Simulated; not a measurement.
# NbTlTe4: one candidate of a structure search, part 2 of 2

The task: take a trial cell of NbTlTe4 to zero force and stress.

DFT PBE, scalar-relativistic, plane waves, PAW. The steps go on from the part before.

## 5. A run with other settings

The input, input.yaml:

```yaml
crystal:
  lattice:
    - [0.0, 4.5220506719, 4.5220506719]
    - [4.5220506719, 0.0, 4.5220506719]
    - [4.5220506719, 4.5220506719, 0.0]
  atoms:
    - { symbol: Nb, position: [0.25, 0.25, 0.25], spin: 3.11 }
    - { symbol: Tl, position: [0.0, 0.0, 0.0] }
    - { symbol: Te, position: [0.1273162039, 0.624227932, 0.624227932], spin: -0.13 }
    - { symbol: Te, position: [0.624227932, 0.1273162039, 0.624227932], spin: -0.13 }
    - { symbol: Te, position: [0.624227932, 0.624227932, 0.1273162039], spin: -0.13 }
    - { symbol: Te, position: [0.624227932, 0.624227932, 0.624227932], spin: -0.13 }
basis:
  ecutwfc: "120 eV"
kpoints:
  mp_grid: { grid: [8, 8, 8] }
hamiltonian:
  xc: pbe
scf:
  occupations: { method: gaussian, width: 0.1 }
  max_iter: 60
output:
  forces: true
  eigenvalues: true
  stress: true
magnetization:
  spin_polarized: true
```

Run with:

```console
> dft run input.yaml --threads 1 --pin off --max-ram 2048MiB --backend cpu --events-out ev --progress --plain --runs-dir out
```

The program printed (excerpt; [...] marks lines left out):

```text
Warning: basis.ecutwfc = 120 eV is below the records' recommended 420 eV, and the density's cutoff is lower with it unless basis.ecutrho_ratio is high enough to keep the records' density cutoff: compare with a run at a higher cutoff
Warning: RAYON_NUM_THREADS=1 ignored (pool sized by the plan → 1); use --threads N
[...]
Pseudopotentials: kind: paw
Pseudopotential: Nb, paw, valence charge 13, recommended cutoff 420 eV (normal), Nb.paw
Pseudopotential: Tl, paw, valence charge 13, recommended cutoff 420 eV (normal), Tl.paw
[...]
--- Forces (eV/Å), atoms counted from 1 ---
  atom   1  Nb    -0.00000000     0.00000000     0.00000000
  atom   2  Tl     0.00000000    -0.00000000     0.00000000
  atom   3  Te    -0.56046800     0.56046800     0.56046800
  atom   4  Te     0.56046800    -0.56046800     0.56046800
  atom   5  Te     0.56046800     0.56046800    -0.56046800
  atom   6  Te    -0.56046800    -0.56046800    -0.56046800
[...]
--- Stress (GPa, compression-positive) ---
      -31.065850       0.000000       0.000000
       -0.000000     -31.065850      -0.000000
        0.000000      -0.000000     -31.065850
  P = ⅓ Tr σ = -31.0658 GPa (-310.658 kbar)
--- Band table (eV; the first three rows and the last of 58) ---
[...]
```

Run time: 18 s. Hardware: 1 thread of Arm Neoverse V2, shared host; peak memory 0.35 GiB.

## 6. A look at that input

The program finished normally, with warnings (cutoff below recommended). It gives a pressure of -31 GPa, far from the sound run.

The suspect setting: basis.ecutwfc is 120 eV. The cutoff lies far under what these potentials need. The potentials' recommended cutoff is 420 eV.

To undo it: set basis.ecutwfc to 420.

| run | ending | energy change | pressure (GPa) | gap (eV) | abs. moment (μB) | force (eV/Å) | cycles | time |
| --- | --- | --- | --- | --- | --- | --- | --- | --- |
| step 4 | converged | 0 | 0.0 | 0.00 | 4.17 | 0.00 | - | 5.4 min |
| altered | converged | +113.65 eV/atom | -31.1 | 0.00 | 3.89 | 0.97 | 15 | 18 s |

Changing the cutoff moves the energy by +113.65 eV/atom, and the pressure goes from 0.0 to -31.1 GPa, the absolute moment goes from 4.17 to 3.89 μB and the largest force goes from 0.00 to 0.97 eV/Å. The lower cutoff gives the higher energy: the smaller basis describes the state less well. The log warns that the cutoff is under what these potentials recommend, so the shift is basis error.

## 7. Relaxation repeated from the relaxed cell

The input, input.yaml:

```yaml
crystal:
  lattice:
    - [0.0, 4.5220506719, 4.5220506719]
    - [4.5220506719, 0.0, 4.5220506719]
    - [4.5220506719, 4.5220506719, 0.0]
  atoms:
    - { symbol: Nb, position: [0.25, 0.25, 0.25], spin: 3.37 }
    - { symbol: Tl, position: [0.0, 0.0, 0.0], spin: 0.12 }
    - { symbol: Te, position: [0.1273162039, 0.624227932, 0.624227932] }
    - { symbol: Te, position: [0.624227932, 0.1273162039, 0.624227932] }
    - { symbol: Te, position: [0.624227932, 0.624227932, 0.1273162039] }
    - { symbol: Te, position: [0.624227932, 0.624227932, 0.624227932] }
basis:
  ecutwfc: 420
kpoints:
  mp_grid: { grid: [8, 8, 8] }
hamiltonian:
  xc: pbe
scf:
  occupations: { method: gaussian, width: 0.1 }
output:
  forces: true
  stress: true
  eigenvalues: true
  populations: true
  write_density: true
  write_potential: true
  elf: true
  volumetric_format: npy
magnetization:
  spin_polarized: true
relax:
  adjacent_minimum: "off"
  f_tol: 0.01
  max_steps: 80
  cell: { stress_tol: 0.05 }
```

Run with:

```console
> dft run input.yaml --threads 1 --pin off --max-ram 2048MiB --backend cpu --events-out ev --progress --plain --runs-dir out
```

The program printed (excerpt; [...] marks lines left out):

```text
Warning: RAYON_NUM_THREADS=1 ignored (pool sized by the plan → 1); use --threads N
[...]
[... 5 set-up lines as earlier in the session ...]
[...]
Crystal: 6 atoms, lattice volume = 184.942 Å³
[...]
    - { symbol: Te, position: [0.624227932025, 0.624227932025, 0.12731620392499998] }
    - { symbol: Te, position: [0.624227932025, 0.624227932025, 0.624227932025] }
--- Löwdin populations: 6 sites ---
  site symbol       q [e]    m [muB]
     0     Nb     12.6754     3.5634
     1     Tl     13.1987     0.2103
     2     Te     15.9433    -0.0830
     3     Te     15.9433    -0.0830
     4     Te     15.9433    -0.0830
     5     Te     15.9433    -0.0830
  spilling = 0.003921 (of n_electrons = 90.000000)
```

It took 2.3 min on 1 thread of Arm Neoverse V2, shared host; peak memory 0.73 GiB.

Relaxation path:

```
step  E - E(step 1) (eV/cell)  largest force component (eV/Å)  pressure (GPa)  volume (Å³)
   1                   0.0000                          0.0020            0.01       184.94
   2                   0.0000                          0.0020            0.01       184.94
```

Step 1 is the start. Step 2 repeats the geometry before it on a plane-wave basis chosen anew for that cell, so its energy need not be comparable with the rows above.

Lengths and angles in the start's conventional setting:

|  | before | after | change |
| --- | --- | --- | --- |
| a (Å) | 9.044 | 9.044 | 0.0 % |
| b (Å) | 9.044 | 9.044 | 0.0 % |
| c (Å) | 9.044 | 9.044 | 0.0 % |
| volume (Å³/atom) | 30.82 | 30.82 | 0.0 % |
| shortest distance (Å) | 3.178 | 3.178 | 0.0 % |
| space group (0.01 Å) | F-43m | F-43m | same |

The run keeps the 24 symmetry operations of the start, so it could not have lowered the symmetry.

Site by site:

| atom | moment in the atom's sphere (μB) | Löwdin electrons |
| --- | --- | --- |
| Nb1 | 3.07 | 12.68 |
| Tl2 | 0.11 | 13.20 |
| Te3 | -0.06 | 15.94 |
| Te4 | -0.06 | 15.94 |
| Te5 | -0.06 | 15.94 |
| Te6 | -0.06 | 15.94 |

The Löwdin counts miss 0.35 of the 90 electrons, which the atomic orbitals do not span, so they are no charges.

Axes a, b and c in the maps are those of this run's conventional cell (a, b, c = 9.044, 9.044, 9.044 Å).

Density in a lattice plane of the grid's cell (edges 9.04 and 9.04 Å, at 0.124 of the third edge), which holds Te.

Ten even steps from ' ' (0.05 e/Å³) to '@' (13.47 e/Å³):
```
                            ......              
                            ++@@++..            
                            ++@@++..            
                            ....                
                                                
                                          ....  
                                      ..++@@++  
                                      ..++@@++  
                                        ......  
                                                
    ......                                      
    ++@@++..                                    
    ++@@++..                                    
    ....                                        
                                                
                  ....                          
              ..++@@++                          
              ..++@@++                          
                ......                          
                                                
```
Columns run along the first of these edges and rows up along the second, over one cell in 24 and 20 even steps from the bottom left corner. Atoms in the plane (fractional): Te at (0.12, 0.38), Te at (0.62, 0.88), Te at (0.38, 0.12), Te at (0.88, 0.62).

ELF in the same plane.

Ten even steps from ' ' (0.01) to '@' (0.63):
```
++====::....--==++++====####**++**%%@@==....--==
----::::::::::::::::::++%%**..  ..**@@**......::
....::::--::::::::..::**@@**..  ..**%%++........
::..::::------::::::::++@@%%**++**####========--
**--::::::--==--::::::--**@@@@%%%%**++**%%%%@@@@
@@++::::::::------::::..::--========####**++**%%
@@**::..::::::::--::::............++%%**..  ..**
%%++::::::::::::::::::----::......**@@**..  ..**
##====++++==--....::====++==--....==@@%%**++**##
++##%%%%@@@@**::..::==++++++==::..::**@@@@%%%%##
####**++**%%@@==....--==++====::....--==++++====
%%**..  ..**@@**......::----::::::::::::::::::++
@@**..  ..**%%++............::::--::::::::..::**
@@%%**++**####========--::..::::------::::::::++
**@@@@%%%%**++**%%%%@@@@**--::::::--==--::::::--
::--========####**++**%%@@++::::::::------::::..
..........++%%**..  ..**@@**::..::::::::--::::..
--::......**@@**..  ..**%%++::::::::::::::::::--
++==--....==@@%%**++**####====++++==--....::====
++++==::..::**@@@@%%%%##++##%%%%@@@@**::..::==++
```
Columns run along the first of these edges and rows up along the second, over one cell in 24 and 20 even steps from the bottom left corner. Atoms in the plane (fractional): Te at (0.12, 0.38), Te at (0.62, 0.88), Te at (0.38, 0.12), Te at (0.88, 0.62).

Both are smooth fields of the valence electrons: close to the nuclei they are not physical.

Spin density (up less down) in a lattice plane of the grid's cell (edges 9.04 and 9.04 Å, at 0.124 of the third edge), which holds Te.

Values in e/Å³, 12 rows by 12 columns:
```
 0.01  0.01  0.02  0.02  0.01  0.00  0.00  0.00 -0.01 -0.01  0.00  0.00
 0.00  0.02  0.06  0.08  0.05  0.01 -0.01 -0.01  0.00  0.00  0.00  0.00
 0.00  0.02  0.08  0.15  0.08  0.02  0.00 -0.01  0.00  0.00  0.00 -0.01
-0.01  0.01  0.05  0.08  0.06  0.02  0.00  0.00  0.00  0.00  0.00 -0.01
 0.00  0.00  0.01  0.02  0.02  0.01  0.01  0.00  0.00 -0.01 -0.01  0.00
 0.00  0.00 -0.01  0.00  0.00  0.01  0.00  0.01  0.00  0.00 -0.01  0.00
 0.00  0.00 -0.01 -0.01  0.00  0.00  0.01  0.01  0.02  0.02  0.01  0.00
-0.01 -0.01  0.00  0.00  0.00  0.00  0.00  0.02  0.06  0.08  0.05  0.01
 0.00 -0.01  0.00  0.00  0.00 -0.01  0.00  0.02  0.08  0.15  0.08  0.02
 0.00  0.00  0.00  0.00  0.00 -0.01 -0.01  0.01  0.05  0.08  0.06  0.02
 0.01  0.00  0.00 -0.01 -0.01  0.00  0.00  0.00  0.01  0.02  0.02  0.01
 0.00  0.01  0.00  0.00 -0.01  0.00  0.00  0.00 -0.01  0.00  0.00  0.01
```
Columns run along the first of these edges and rows up along the second, over one cell in 12 and 12 even steps from the bottom left corner. Atoms in the plane (fractional): Te at (0.12, 0.38), Te at (0.62, 0.88), Te at (0.38, 0.12), Te at (0.88, 0.62).

The highest ELF values outside the cores: 0.66 beside Te, off the lines to its neighbours, 1.3 Å from Te.

## 8. Results

What follows sums up all 2 parts. Changes of volume or cell count from the first structure of part 1.

| quantity | value |
| --- | --- |
| symmetry at the end (tolerance 0.05 Å) | space group F-43m (No. 216) |
| conventional cell | a = 9.044 Å, b = 9.044 Å, c = 9.044 Å, α = 90.00°, β = 90.00°, γ = 90.00° |
| volume | 30.82 Å³/atom |
| energy over the elements | +0.76 eV/atom |
| gap on the mesh | none (metal) |
| total moment | 3.51 μB/cell |

**Reading.** The space group F-43m (No. 216) is kept, and the volume per atom grows by 7.7 % from the first guess. With a positive formation energy it can't be a ground state. No finished test with a distortion of lower symmetry is shown, so the end may be a saddle point. Spin-orbit coupling is left out for Te, Tl. Other magnetic orders were not searched.
